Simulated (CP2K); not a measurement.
# AlSi2NH8 (SMILES N[SiH2][SiH2][AlH2]): MNDOD

What is the vertical ionisation energy of AlSi2NH8 at MNDOD? 

Program for the calculation: CP2K 2026.2.

3 further runs of the same task are left out: 1 that didn't finish, 2 set aside as unsound or not needed.

## (1) The molecule

The species is AlSi2NH8 (12 atoms), meant as a singlet with charge 0. As SMILES, `N[SiH2][SiH2][AlH2]`. The shape comes from GFN2-xTB, which is rough for such elements, and wasn't checked as a minimum. This is one conformer, not always the lowest.

Bond lengths: N1–Si2 1.729 Å, Si2–Si3 2.356 Å, Si3–Al4 2.417 Å, N1–H5 1.008 Å, N1–H6 1.007 Å, Si2–H7 1.468 Å, Si2–H8 1.465 Å, Si3–H9 1.489 Å, Si3–H10 1.486 Å, Al4–H11 1.574 Å, Al4–H12 1.570 Å. Some angles: N1–Si2–Si3 112.4°, Si2–Si3–Al4 106.2°, N1–Si2–H7 103.9°, N1–Si2–H8 103.4°, Si3–Si2–H7 111.5°, Si3–Si2–H8 116.0°, Si2–N1–H5 118.2°, Si2–N1–H6 119.1°, Si2–Si3–H9 109.0°, Si2–Si3–H10 109.2°.

## (2) Energy and gradient at MNDOD

molecule.xyz

```xyz
12

N     -1.166020     1.660640     0.247280
Si    -1.225240     0.329740    -0.854840
Si     0.778640    -0.909360    -0.874230
Al     1.519010    -1.027110     1.423940
H     -1.012340     1.464030     1.224120
H     -0.653610     2.487450    -0.011840
H     -2.351330    -0.477500    -0.370750
H     -1.605150     0.957130    -2.123510
H      1.743620    -0.256680    -1.802200
H      0.542470    -2.209440    -1.553130
H      0.687980    -0.315420     2.555190
H      2.741960    -1.703490     2.139960
```

mol.inp

```
&FORCE_EVAL
  METHOD Quickstep
  &DFT
    &QS
      METHOD MNDOD
      EPS_DEFAULT 1.0E-10
      &SE
        &COULOMB
          CUTOFF [angstrom] 50
          RC_RANGE [angstrom] 0
        &END COULOMB
        &EXCHANGE
          CUTOFF [angstrom] 50
          RC_RANGE [angstrom] 0
        &END EXCHANGE
      &END SE
    &END QS
    &POISSON
      PERIODIC NONE
      POISSON_SOLVER ANALYTIC
    &END POISSON
    &SCF
      SCF_GUESS ATOMIC
      EPS_SCF 1.0E-07
      MAX_SCF 100
      ADDED_MOS 4
      &DIAGONALIZATION
        ALGORITHM STANDARD
      &END DIAGONALIZATION
      &MIXING
        METHOD DIRECT_P_MIXING
        ALPHA 0.4
      &END MIXING
    &END SCF
    &PRINT
      &MOMENTS
        PERIODIC F
        REFERENCE COM
        MAX_MOMENT 1
      &END MOMENTS
      &MO ON
        ENERGIES T
        OCCUPATION_NUMBERS T
        NDIGITS 6
        &EACH
          QS_SCF 0
        &END EACH
        ADD_LAST NUMERIC
      &END MO
      &HIRSHFELD OFF
      &END HIRSHFELD
    &END PRINT
  &END DFT
  &SUBSYS
    &CELL
      ABC 21.1 20.7 20.7
      PERIODIC NONE
    &END CELL
    &TOPOLOGY
      COORD_FILE_NAME molecule.xyz
      COORD_FILE_FORMAT XYZ
      &CENTER_COORDINATES
      &END CENTER_COORDINATES
    &END TOPOLOGY
  &END SUBSYS
  &PRINT
    &FORCES ON
    &END FORCES
  &END PRINT
&END FORCE_EVAL

&GLOBAL
  PROJECT mol
  RUN_TYPE ENERGY_FORCE
  PRINT_LEVEL MEDIUM
&END GLOBAL
```

On the command line:

```sh
$ OMP_NUM_THREADS=1 cp2k.psmp -i mol.inp -o mol.out
```

Standard output, shortened:

```text
CP2K| version string:                                       CP2K version 2026.2
[...]
 GLOBAL| Method name                                                        CP2K
[...]
 GLOBAL| Run type                                                   ENERGY_FORCE
[...]
                             - Atoms:                                         12
[...]
                             - Spherical basis functions:                     39
[...]
 Number of electrons:                                                         24
[...]
     1 P_Mix/Diag. 0.40E+00    0.0     0.81022281       -13.8162466733 -1.38E+01
[...]
    24 DIIS/Diag.  0.13E-06    0.0     0.00000005       -19.9051781777 -1.35E-13
  *** SCF run converged in    24 steps ***
  Core-core repulsion energy [eV]:                           1240.61784111070142
  Core Hamiltonian energy [eV]:                              -814.67872031114030
  Two-electron integral energy [eV]:                        -1935.17312985131457
  Electronic energy [eV]:                                   -1782.26528523679758
  Total energy [eV]:                                         -541.64744412609616
  Atomic reference energy [eV]:                               542.72229649649569
  Heat of formation [kcal/mol]:                                24.78668646367286
[...]
 SE_DIPOLE| Moment [Debye]         -1.28506317      -0.64711038      -0.28732080
 SE_DIPOLE| Derivative [a.u.]       0.00000000       0.00000000       0.00000000
 ENERGY| Total FORCE_EVAL ( QS ) energy [hartree]            -19.905178177683606
 FORCES| Atomic forces [hartree/bohr]
 FORCES|   Atom     x               y               z               |f|
 FORCES|      1  1.47089521E-02  1.95563911E-02  2.04262265E-02   3.18753264E-02
 FORCES|      2 -9.23201638E-03 -2.45091305E-02 -2.04961662E-02   3.32568855E-02
 FORCES|      3 -4.28321555E-03  2.43226235E-04 -1.87617131E-03   4.68242600E-03
 FORCES|      4 -3.51984048E-04  1.22512061E-03  1.71714506E-02   1.72186971E-02
 FORCES|      5 -3.44343146E-03  4.54455863E-03  3.70808948E-03   6.80148227E-03
 FORCES|      6 -2.22047570E-03  3.93845402E-03  1.71176171E-03   4.83446590E-03
 FORCES|      7  1.62533695E-02 -5.69898763E-04 -7.99791660E-03   1.81235613E-02
 FORCES|      8  9.79767795E-03 -1.45734856E-02  7.67269455E-03   1.91637996E-02
 FORCES|      9 -1.15813204E-02 -4.23651156E-03  1.81420711E-02   2.19364937E-02
 FORCES|     10  2.30675869E-03  1.42964654E-02  1.51341001E-02   2.09463849E-02
 FORCES|     11  1.13752829E-02 -1.13364330E-02 -2.90963839E-02   3.32341891E-02
 FORCES|     12 -2.33295976E-02  1.14212435E-02 -2.44997560E-02   3.57064836E-02
 FORCES| Sum    -5.48172618E-16  1.21430643E-16  3.05311332E-16
[...]
```

Wall time 1.1 s (1 thread of AMD EPYC 7R43 (Zen 3), shared host); peak memory 0.18 GiB.

## (3) The doublet cation

molecule.xyz is that of step 2.

mol.inp

```
&GLOBAL
    PROJECT_NAME mol
    RUN_TYPE ENERGY_FORCE
    PRINT_LEVEL MEDIUM
&END

&FORCE_EVAL
    METHOD Quickstep
    &DFT
        CHARGE 1
        MULTIPLICITY 2
        UKS T
        ! Quickstep
        &QS
            METHOD MNDOD
            EPS_DEFAULT 1.0E-10
            &SE
                &COULOMB
                    CUTOFF [angstrom] 50
                    RC_RANGE [angstrom] 0
                &END
                &EXCHANGE
                    CUTOFF [angstrom] 50
                    RC_RANGE [angstrom] 0
                &END
            &END
        &END
        ! no periodic images
        &POISSON
            PERIODIC NONE
            POISSON_SOLVER ANALYTIC
        &END
        ! self-consistent field
        &SCF
            SCF_GUESS ATOMIC
            EPS_SCF 1.0E-07
            MAX_SCF 150
            ADDED_MOS 8
            &DIAGONALIZATION
                ALGORITHM STANDARD
            &END
            &MIXING
                METHOD DIRECT_P_MIXING
                ALPHA 0.4
            &END
        &END
        ! extra output
        &PRINT
            &MOMENTS
                PERIODIC F
                REFERENCE COM
                MAX_MOMENT 1
            &END
            &MO ON
                ENERGIES T
                OCCUPATION_NUMBERS T
                NDIGITS 6
                &EACH
                    QS_SCF 0
                &END
                ADD_LAST NUMERIC
            &END
            &HIRSHFELD OFF
            &END
        &END
    &END
    ! structure
    &SUBSYS
        ! vacuum box
        &CELL
            ABC [angstrom] 21.1 20.7 20.7
            PERIODIC NONE
        &END
        &TOPOLOGY
            COORD_FILE_NAME molecule.xyz
            COORD_FILE_FORMAT XYZ
            &CENTER_COORDINATES
            &END
        &END
    &END
    &PRINT
        &FORCES ON
        &END
    &END
&END
```

On the command line:

```sh
$ OMP_NUM_THREADS=1 cp2k.psmp -i mol.inp -o mol.out
```

Standard output, shortened:

```text
CP2K| version string:                                       CP2K version 2026.2
[...]
 GLOBAL| Method name                                                        CP2K
[...]
 GLOBAL| Run type                                                   ENERGY_FORCE
[...]
                             - Atoms:                                         12
[...]
                             - Spherical basis functions:                     39
[...]
 Number of electrons:                                                         12
[...]
     1 P_Mix/Diag. 0.40E+00    0.0     0.40356147       -13.7610408941 -1.38E+01
[...]
    29 DIIS/Diag.  0.75E-07    0.0     0.00000007       -19.5423406693 -2.77E-13
  *** SCF run converged in    29 steps ***
  Core-core repulsion energy [eV]:                           1240.61784111070142
  Core Hamiltonian energy [eV]:                              -788.74857336638615
  Two-electron integral energy [eV]:                        -1967.28680230520399
  Electronic energy [eV]:                                   -1772.39197451898826
  Total energy [eV]:                                         -531.77413340828684
  Atomic reference energy [eV]:                               542.72229649649569
  Heat of formation [kcal/mol]:                               252.47065857027437
[...]
 SE_DIPOLE| Moment [Debye]         -0.54021461      -1.21040863       0.39017044
 SE_DIPOLE| Derivative [a.u.]       0.00000000       0.00000000       0.00000000
 ENERGY| Total FORCE_EVAL ( QS ) energy [hartree]            -19.542340669313859
[...]
```

Wall time 1.1 s (1 thread of AMD EPYC 7R43 (Zen 3), shared host); peak memory 0.18 GiB.

## (4) Outcome

Level: MNDOD.

| quantity | value |
| --- | --- |
| singlet AlSi2NH8: total energy | -19.90518 Eh |
| singlet AlSi2NH8: dipole moment | 1.47 D |
| singlet AlSi2NH8: HOMO energy | -10.19 eV |
| singlet AlSi2NH8: LUMO energy | -0.74 eV |
| singlet AlSi2NH8: HOMO–LUMO gap | 9.45 eV |
| singlet AlSi2NH8: heat of formation at this unrelaxed shape | 24.8 kcal/mol |
| singlet AlSi2NH8: largest force on an atom | 1.836 eV/Å |
| doublet cation: total energy | -19.54234 Eh |
| doublet cation: HOMO energy (highest over α and β) | -15.43 eV |
| doublet cation: LUMO energy (lowest over α and β) | -9.52 eV |
| doublet cation: heat of formation at this unrelaxed shape | 252.5 kcal/mol |
| doublet cation: largest force on an atom | 3.181 eV/Å |
| vertical ionisation energy (to the doublet cation) | 9.873 eV |

What this shows: Removing an electron at fixed nuclei costs 9.87 eV (953 kJ/mol). The largest force (singlet AlSi2NH8) is 1.84 eV/Å: the shape isn't a stationary point for this species at this level.
